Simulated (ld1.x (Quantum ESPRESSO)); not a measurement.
# Lanthanum: generating and testing a PAW potential

Aim: build the potential from the settings below, then test how well it stands in for the atom: other configurations, scattering, ghost states and the plane-wave cutoff that it needs.

Method: ld1.x (Quantum ESPRESSO) 7.5, PBE, scalar-relativistic.

### 1 Starting point

Typed settings, in words:

```json
{
 "element": "lanthanum (La, Z = 57)",
 "type": "PAW",
 "frozen core": "[Kr] 4d10",
 "valence charge": "11",
 "reference configuration": "4f0 5s2 5p6 5d1 6s1 6p0 (charge +1)",
 "partial waves": "5s (bound): rcut 2.10, rcutus 2.60 bohr; 6s (bound): rcut 2.10, rcutus 2.60 bohr; 5p (bound): rcut 2.60, rcutus 3.35 bohr; 6p (bound, empty): rcut 2.60, rcutus 3.35 bohr; 5d (bound): rcut 3.25, rcutus 3.65 bohr; 5d channel at 2.9 Ry: rcut 3.25, rcutus 3.65 bohr; 4f (bound, empty): rcut 1.15, rcutus 1.35 bohr; 4f channel at -0.3 Ry: rcut 1.15, rcutus 1.35 bohr",
 "local potential": "all-electron potential smoothed inside 1.90 bohr (lloc = -1)",
 "core correction": "Bessel-smoothed model core, default radius (core density twice the valence density)",
 "augmentation charge": "PSQ, inside the norm-conserving radii"
}
```

### 2 The generation run

La.in

```
 &input
   title='La', zed=57., rel=1, dft='PBE', iswitch=3,
   config='[Xe] 4f0 5d1 6s1 6p0',
   nld=4, rlderiv=3.95, eminld=-5.0, emaxld=5.0, deld=0.02
 /
 &inputp
   pseudotype=3, lpaw=.true., tm=.true., lloc=-1, rcloc=1.90,
   nlcc=.true., new_core_ps=.true.,
   which_augfun='PSQ', rmatch_augfun_nc=.true.,
   file_pseudopw='La.UPF', file_wfcaegen='ae.wfc', file_wfcncgen='nc.wfc', file_beta='beta', file_chi='chi', file_wfcusgen='us.wfc'
 /
8
5S  1  0   2.00   0.00  2.10  2.60  0.0
6S  2  0   1.00   0.00  2.10  2.60  0.0
5P  2  1   6.00   0.00  2.60  3.35  0.0
6P  3  1   0.00   0.00  2.60  3.35  0.0
5D  3  2   1.00   0.00  3.25  3.65  0.0
5D  3  2   0.00   2.90  3.25  3.65  0.0
4F  4  3   0.00   0.00  1.15  1.35  0.0
4F  4  3   0.00  -0.30  1.15  1.35  0.0
 &test
   configts(1)='4f0 5s2 5p6 5d1 6s1 6p0'
 /
```

Started as:

```
$ ld1.x < La.in > La.out
```

Output in La.out (without the banner and most projector matrices):

```text
     Program LD1 v.7.5
     --------------------------- All-electron run ----------------------------

     La
     scalar relativistic calculation

     atomic number is 57.00
     dft =PBE   lsd =0 sic =0 latt =0  beta=0.20 tr2=1.0E-14
     Exchange-correlation= PBE
                           (   1   4   3   4   0   0   0)
     mesh =1253 r(mesh) = 100.17801 a.u. xmin = -7.00 dx = 0.01250
     1 Ry =  13.60569312 eV, c = 137.03599908

     n l     nl                  e(Ry)          e(Ha)          e(eV)
     1 0     1S 1( 2.00)     -2848.6951     -1424.3475    -38758.4712
     2 0     2S 1( 2.00)      -453.8447      -226.9224     -6174.8724
     2 1     2P 1( 6.00)      -406.7913      -203.3957     -5534.6777
     3 0     3S 1( 2.00)       -97.4111       -48.7056     -1325.3462
     3 1     3P 1( 6.00)       -82.3880       -41.1940     -1120.9458
     4 0     4S 1( 2.00)       -20.0149       -10.0074      -272.3162
     4 1     4P 1( 6.00)       -15.1300        -7.5650      -205.8540
     3 2     3D 1(10.00)       -60.8108       -30.4054      -827.3736
     5 0     5S 1( 2.00)        -3.2885        -1.6442       -44.7422
     5 1     5P 1( 6.00)        -2.0727        -1.0364       -28.2008
     4 2     4D 1(10.00)        -8.0628        -4.0314      -109.6998
     4 3     4F 1( 0.00)        -0.7472        -0.3736       -10.1662
     5 2     5D 1( 1.00)        -0.6254        -0.3127        -8.5086
     6 0     6S 1( 1.00)        -0.6132        -0.3066        -8.3433
     6 1     6P 1( 0.00)        -0.3969        -0.1984        -5.3999

     final scf error:  8.8E-15 reached in  23 iterations

     Etot =  -16986.139335 Ry,   -8493.069668 Ha, -231108.199143 eV

     Ekin =   17968.211378 Ry,    8984.105689 Ha,  244469.969982 eV
     Encl =  -41083.985522 Ry,  -20541.992761 Ha, -558976.099286 eV
     Eh   =    6535.538138 Ry,    3267.769069 Ha,   88920.526301 eV
     Exc  =    -405.903330 Ry,    -202.951665 Ha,   -5522.596140 eV

     normalization and overlap integrals

     s(1S/1S) =  1.000000  <r> =   0.0251  <r2> =    0.0009  r(max) =   0.0161
     s(2S/2S) =  1.000000  <r> =   0.1074  <r2> =    0.0136  r(max) =   0.0914
     s(2P/2P) =  1.000000  <r> =   0.0942  <r2> =    0.0108  r(max) =   0.0729
     s(3S/3S) =  1.000000  <r> =   0.2852  <r2> =    0.0929  r(max) =   0.2610
     s(3P/3P) =  1.000000  <r> =   0.2832  <r2> =    0.0930  r(max) =   0.2546
     s(4S/4S) =  1.000000  <r> =   0.6542  <r2> =    0.4826  r(max) =   0.6108
     s(4P/4P) =  1.000000  <r> =   0.6931  <r2> =    0.5459  r(max) =   0.6341
     s(3D/3D) =  1.000000  <r> =   0.2600  <r2> =    0.0797  r(max) =   0.2111
     s(5S/5S) =  1.000000  <r> =   1.5563  <r2> =    2.7190  r(max) =   1.4112
     s(5P/5P) =  1.000000  <r> =   1.7991  <r2> =    3.6618  r(max) =   1.5792
     s(4D/4D) =  1.000000  <r> =   0.7675  <r2> =    0.6830  r(max) =   0.6750
     s(4F/4F) =  1.000000  <r> =   1.1689  <r2> =    1.8141  r(max) =   0.7460
     s(5D/5D) =  1.000000  <r> =   2.7648  <r2> =    8.9728  r(max) =   2.1857
     s(6S/6S) =  1.000000  <r> =   4.0544  <r2> =   18.4176  r(max) =   3.6037
     s(6P/6P) =  1.000000  <r> =   5.0595  <r2> =   28.7006  r(max) =   4.4569

     ------------------------ End of All-electron run ------------------------

     --------------------- Generating PAW atomic setup --------------------

      Generating local potential from pseudized AE potential:
      Matching radius rcloc =   1.9000

      Local pseudo, rcloc= 1.881 Estimated cut-off energy=     6.89 Ry

      Computing core charge for nlcc:

       r > 1.14 : true rho core
      Core charge pseudized with two Bessel functions
      Integrated core pseudo-charge :  21.02
      Wfc-us  5S rcutus= 2.604  Estimated cut-off energy=     8.28 Ry
      Wfc-us  6S rcutus= 2.604  Estimated cut-off energy=    16.81 Ry
      Wfc-us  5P rcutus= 3.343  Estimated cut-off energy=     7.91 Ry
      Wfc-us  6P rcutus= 3.343  Estimated cut-off energy=    14.89 Ry
      Wfc-us  5D rcutus= 3.695  Estimated cut-off energy=     8.62 Ry
      Wfc-us  5D rcutus= 3.695  Estimated cut-off energy=    11.68 Ry
      Wfc-us  4F rcutus= 1.359  Estimated cut-off energy=    84.80 Ry
      Wfc-us  4F rcutus= 1.359  Estimated cut-off energy=    87.57 Ry

     Required augmentation: PSQ   radius:    3.650000

     Q pseudized with Bessel functions
     Expected ecutrho=     448.3779 due to l1=  2   l2=  3

     Estimated PAW energy = -457.438330 Ryd

     The PAW screened D coefficients
     7.74713     5.12620     0.00000     0.00000     0.00000     0.00000
     0.00000     0.00000
     5.12620     3.13249     0.00000     0.00000     0.00000     0.00000
     0.00000     0.00000
     0.00000     0.00000    -0.37472     1.72739     0.00000     0.00000
     0.00000     0.00000
     0.00000     0.00000     1.72739     2.35095     0.00000     0.00000
     0.00000     0.00000
     0.00000     0.00000     0.00000     0.00000    -0.07510    -0.04111
     0.00000     0.00000
     0.00000     0.00000     0.00000     0.00000    -0.04111     0.46188
     0.00000     0.00000
     0.00000     0.00000     0.00000     0.00000     0.00000     0.00000
    -3.31623    -1.95093
     0.00000     0.00000     0.00000     0.00000     0.00000     0.00000
    -1.95093    -1.14508

     The PAW descreened D coefficients (US)
     1.37781    -0.91573     0.00000     0.00000     0.00000     0.00000
     0.00000     0.00000
    -0.91573    -0.67093     0.00000     0.00000     0.00000     0.00000
     0.00000     0.00000
     0.00000     0.00000     2.46895     0.22261     0.00000     0.00000
     0.00000     0.00000
     0.00000     0.00000     0.22261    -2.97578     0.00000     0.00000
     0.00000     0.00000
     0.00000     0.00000     0.00000     0.00000     2.55327     1.54431
     0.00000     0.00000
     0.00000     0.00000     0.00000     0.00000     1.54431     1.66171
     0.00000     0.00000
     0.00000     0.00000     0.00000     0.00000     0.00000     0.00000
     1.32791     0.97898
     0.00000     0.00000     0.00000     0.00000     0.00000     0.00000
     0.97898     0.70096

     ------------------- End of pseudopotential generation -------------------

     [... the all-electron block is printed once more ...]


     Computing logarithmic derivative in   3.95792
     Computing logarithmic derivative in   3.95792
     Computing the partial wave expansion
     R is outside the sphere for l=    0 j= 0.00
     R is outside the sphere for l=    0 j= 0.00
     R is outside the sphere for l=    1 j= 0.00
     R is outside the sphere for l=    1 j= 0.00
     R is outside the sphere for l=    2 j= 0.00
     R is outside the sphere for l=    2 j= 0.00
     R is outside the sphere for l=    3 j= 0.00
     R is outside the sphere for l=    3 j= 0.00

     ---------------------- Testing the pseudopotential ----------------------

     La
     scalar relativistic calculation

     atomic number is 57.00   valence charge is 11.00
     dft = SLA  PW   PBX  PBC   lsd =0 sic =0 latt =0  beta=0.20 tr2=1.0E-14
     mesh =1253 r(mesh) = 100.17801 xmin = -7.00 dx = 0.01250

     n l     nl             e AE (Ry)        e PS (Ry)    De AE-PS (Ry)
     4 3     4F   1( 0.00)       -0.74720       -0.74709       -0.00011
     1 0     5S   1( 2.00)       -3.28849       -3.28838       -0.00011
     2 1     5P   1( 6.00)       -2.07272       -2.07263       -0.00009
     3 2     5D   1( 1.00)       -0.62537       -0.62536       -0.00002
     2 0     6S   1( 1.00)       -0.61322       -0.61321       -0.00001
     3 1     6P   1( 0.00)       -0.39689       -0.39686       -0.00003

     eps = 9.5E-15  iter = 13

     Etot =  -16986.139335 Ry,   -8493.069668 Ha, -231108.199143 eV
     Etotps =  -457.438328 Ry,    -228.719164 Ha,   -6223.765509 eV

     Ekin =     106.862291 Ry,      53.431146 Ha,    1453.935544 eV
     Encl =    -203.237554 Ry,    -101.618777 Ha,   -2765.187796 eV
     Ehrt =      44.840341 Ry,      22.420170 Ha,     610.083916 eV
     Ecxc =    -405.903406 Ry,    -202.951703 Ha,   -5522.597174 eV
     (Ecc =     -57.175971 Ry,     -28.587985 Ha,    -777.918713 eV)

     ---------------------- End of pseudopotential test ----------------------
```

Wall time 2.7 s (1 thread, shared host). (Generation and the later configuration tests together.)

All-electron and pseudo partial waves u(r) = r·R(r), from the program's wave files:

| r (bohr) | 6s AE | 6s PS | 6p AE | 6p PS |
| --- | --- | --- | --- | --- |
| 0.182 | 0.1119 | 0.2230 | 0.0929 | 0.0377 |
| 0.365 | -0.0707 | 0.4182 | -0.0485 | 0.1441 |
| 0.548 | -0.1773 | 0.5601 | -0.1466 | 0.2983 |
| 0.730 | -0.0237 | 0.6339 | -0.0603 | 0.4694 |
| 0.912 | 0.1642 | 0.6369 | 0.0780 | 0.6256 |
| 1.095 | 0.2735 | 0.5757 | 0.1860 | 0.7385 |
| 1.277 | 0.2893 | 0.4663 | 0.2396 | 0.7869 |
| 1.460 | 0.2339 | 0.3265 | 0.2427 | 0.7633 |
| 1.642 | 0.1359 | 0.1768 | 0.2077 | 0.6735 |
| 1.825 | 0.0179 | 0.0307 | 0.1471 | 0.5322 |
| 2.007 | -0.1019 | -0.1009 | 0.0730 | 0.3631 |
| 2.190 | -0.2142 | -0.2158 | -0.0072 | 0.1877 |
| 2.372 | -0.3122 | -0.3128 | -0.0867 | 0.0274 |
| 2.555 | -0.3944 | -0.3944 | -0.1626 | -0.1074 |
| 2.738 | -0.4600 | -0.4600 | -0.2322 | -0.2121 |
| 2.920 | -0.5095 | -0.5095 | -0.2939 | -0.2893 |
| 3.102 | -0.5447 | -0.5447 | -0.3475 | -0.3472 |
| 3.285 | -0.5673 | -0.5673 | -0.3932 | -0.3932 |
| 3.468 | -0.5791 | -0.5791 | -0.4310 | -0.4310 |
| 3.650 | -0.5815 | -0.5815 | -0.4610 | -0.4610 |
| 3.832 | -0.5761 | -0.5761 | -0.4838 | -0.4838 |
| 4.015 | -0.5643 | -0.5643 | -0.5001 | -0.5001 |
| 4.198 | -0.5474 | -0.5474 | -0.5103 | -0.5103 |
| 4.380 | -0.5267 | -0.5267 | -0.5151 | -0.5151 |
| 4.562 | -0.5031 | -0.5031 | -0.5151 | -0.5151 |
| 4.745 | -0.4773 | -0.4773 | -0.5110 | -0.5110 |

### 3 Configuration tests

La.test.in

```
 &input
   title='La', zed=57., rel=1, dft='PBE', iswitch=2,
   config='[Xe] 4f0 5d1 6s1 6p0'
 /
 &test
   file_pseudo='La.UPF', nconf=8,
   configts(1)='4f0 5s2 5p6 5d1 6s1 6p0',
   configts(2)='4f0 5s2 5p6 5d1 6s2 6p0',
   configts(3)='4f0 5s2 5p6 5d1 6s0 6p0',
   configts(4)='4f0 5s2 5p6 5d0 6s0 6p0',
   configts(5)='4f0 5s2 5p6 5d2 6s1 6p0',
   configts(6)='4f1 5s2 5p6 5d0 6s1 6p0',
   configts(7)='4f0 5s2 5p6 5d0 6s2 6p0',
   configts(8)='4f1 5s2 5p6 5d1 6s0 6p0'
 /
```

Started as:

```
$ ld1.x < La.test.in > La.test.out
```

La.test.out, the pseudopotential blocks:

```text
     ---------------------- Testing the pseudopotential ----------------------

     La
     scalar relativistic calculation

     atomic number is 57.00   valence charge is 11.00
     dft =SLA  PW   PBX  PBC   lsd =0 sic =0 latt =0  beta=0.20 tr2=1.0E-14
     mesh =1253 r(mesh) = 100.17801 xmin = -7.00 dx = 0.01250

     n l     nl             e AE (Ry)        e PS (Ry)    De AE-PS (Ry)
     4 3     4F   1( 0.00)       -0.74720       -0.74709       -0.00011
     1 0     5S   1( 2.00)       -3.28849       -3.28838       -0.00011
     2 1     5P   1( 6.00)       -2.07272       -2.07263       -0.00009
     3 2     5D   1( 1.00)       -0.62537       -0.62536       -0.00002
     2 0     6S   1( 1.00)       -0.61322       -0.61321       -0.00001
     3 1     6P   1( 0.00)       -0.39689       -0.39686       -0.00003

     eps = 7.2E-15  iter = 13

     Etot =  -16986.139335 Ry,   -8493.069668 Ha, -231108.199143 eV
     Etotps =  -457.438328 Ry,    -228.719164 Ha,   -6223.765510 eV

     Ekin =     106.862293 Ry,      53.431146 Ha,    1453.935559 eV
     Encl =    -203.237556 Ry,    -101.618778 Ha,   -2765.187812 eV
     Ehrt =      44.840341 Ry,      22.420170 Ha,     610.083918 eV
     Ecxc =    -405.903406 Ry,    -202.951703 Ha,   -5522.597174 eV
     (Ecc =     -57.175971 Ry,     -28.587985 Ha,    -777.918713 eV)

     ---------------------- End of pseudopotential test ----------------------
```

7 tests gave no usable energy difference (4f0 5s2 5p6 5d1 6s2 6p0; 4f0 5s2 5p6 5d1 6s0 6p0; 4f0 5s2 5p6 5d0 6s0 6p0; 4f0 5s2 5p6 5d2 6s1 6p0; others); the test run stopped with "negative rho".

### 4 Logarithmic derivatives

Taken from the files of the generation run. The phase is arctan(r·u′/u) with u = r·R, unwrapped, with energies in Ry. A pole is an energy at which the radial function vanishes at the test radius. The pseudo phase is shifted by a multiple of π to meet the all-electron one at the reference energy. Levels narrower than the energy grid can be missing from the poles. n/a: a narrow level or a reset projector energy made the automatic matching unsafe. Left out: p, where the overlap operator is not positive , so their phases aren't trusted. The last column is the largest difference on the grid between −1 and +1 Ry.

| channel | radius (bohr) | reference (Ry) | poles AE | poles PS | window around the reference with phases within 0.05 rad (Ry) | largest difference near zero (rad) |
| --- | --- | --- | --- | --- | --- | --- |
| s | 3.96 | -0.61 | 0.38, 4.59 | 0.39, 4.70 | n/a | n/a |
| d | 3.96 | -0.63 | -0.39, 2.51 | -0.39, 2.51 | below 0.6 | 0.086 |
| f | 3.96 | -0.75 | -0.73, 1.40, 4.59 | -0.73, 1.40, 4.61 | the whole range | 0.000 |

Phases (rad) along the scan:

| E (Ry) | d AE | d PS | s AE | s PS |
| --- | --- | --- | --- | --- |
| -5.00 | 1.451 | 1.451 | 1.445 | 1.445 |
| -4.48 | 1.444 | 1.444 | 1.435 | 1.435 |
| -3.96 | 1.434 | 1.434 | 1.423 | 1.423 |
| -3.44 | 1.423 | 1.422 | 1.398 | 1.398 |
| -2.92 | 1.407 | 1.407 | -1.745 | -1.745 |
| -2.40 | 1.384 | 1.384 | -1.778 | -1.778 |
| -1.88 | 1.348 | 1.347 | -1.830 | -1.830 |
| -1.36 | 1.271 | 1.270 | -1.948 | -1.948 |
| -0.84 | 0.772 | 0.769 | -2.521 | -2.521 |
| -0.32 | -1.621 | -1.623 | -4.371 | -4.371 |
| 0.20 | -1.864 | -1.873 | -4.668 | -4.668 |
| 0.72 | -2.543 | -2.624 | -4.778 | -4.778 |
| 1.24 | -4.295 | -4.319 | -4.878 | -4.877 |
| 1.76 | -4.584 | -4.588 | -5.081 | -5.071 |
| 2.28 | -4.683 | -4.684 | -6.399 | -6.283 |
| 2.80 | -4.745 | -4.746 | -7.549 | -7.528 |
| 3.32 | -4.808 | -4.809 | -7.724 | -7.715 |
| 3.84 | -4.908 | -4.920 | -7.795 | -7.788 |
| 4.36 | -5.270 | -5.547 | -7.838 | -7.832 |
| 4.88 | -7.292 | -7.555 | -7.873 | -7.865 |

### 5 Cutoff and ghost test in a Bessel basis

A separate test, outside the generator: the pseudo-atom's Hamiltonian at the reference potential is diagonalised in spherical Bessel functions j_l(qr) that vanish at 20 bohr, with q² up to the cutoff.

No cutoffs are read. The overlap operator is not positive in p (lowest eigenvalue -0.354), so the test is not defined there. The ghost test is not conclusive.

### 6 Results

| quantity | value |
| --- | --- |
| cutoffs | not determined |
| bound ghosts | not determined |
| configuration tests | no usable energy difference |
| largest phase difference near zero energy, channels read | 0.086 rad |
| lowest eigenvalue of the overlap (Bessel basis) | -0.354 (p) |
| density cutoff estimated by the generator | 448 Ry |

In words: The overlap operator is not positive definite in p, so a plane-wave run would break down once the basis is large enough. The test run broke off, so later configurations gave nothing; no test gave an energy difference. No cutoffs are read. Ghosts could not be judged. Of the channels read, d scatters worst near zero energy, by up to 0.09 rad.
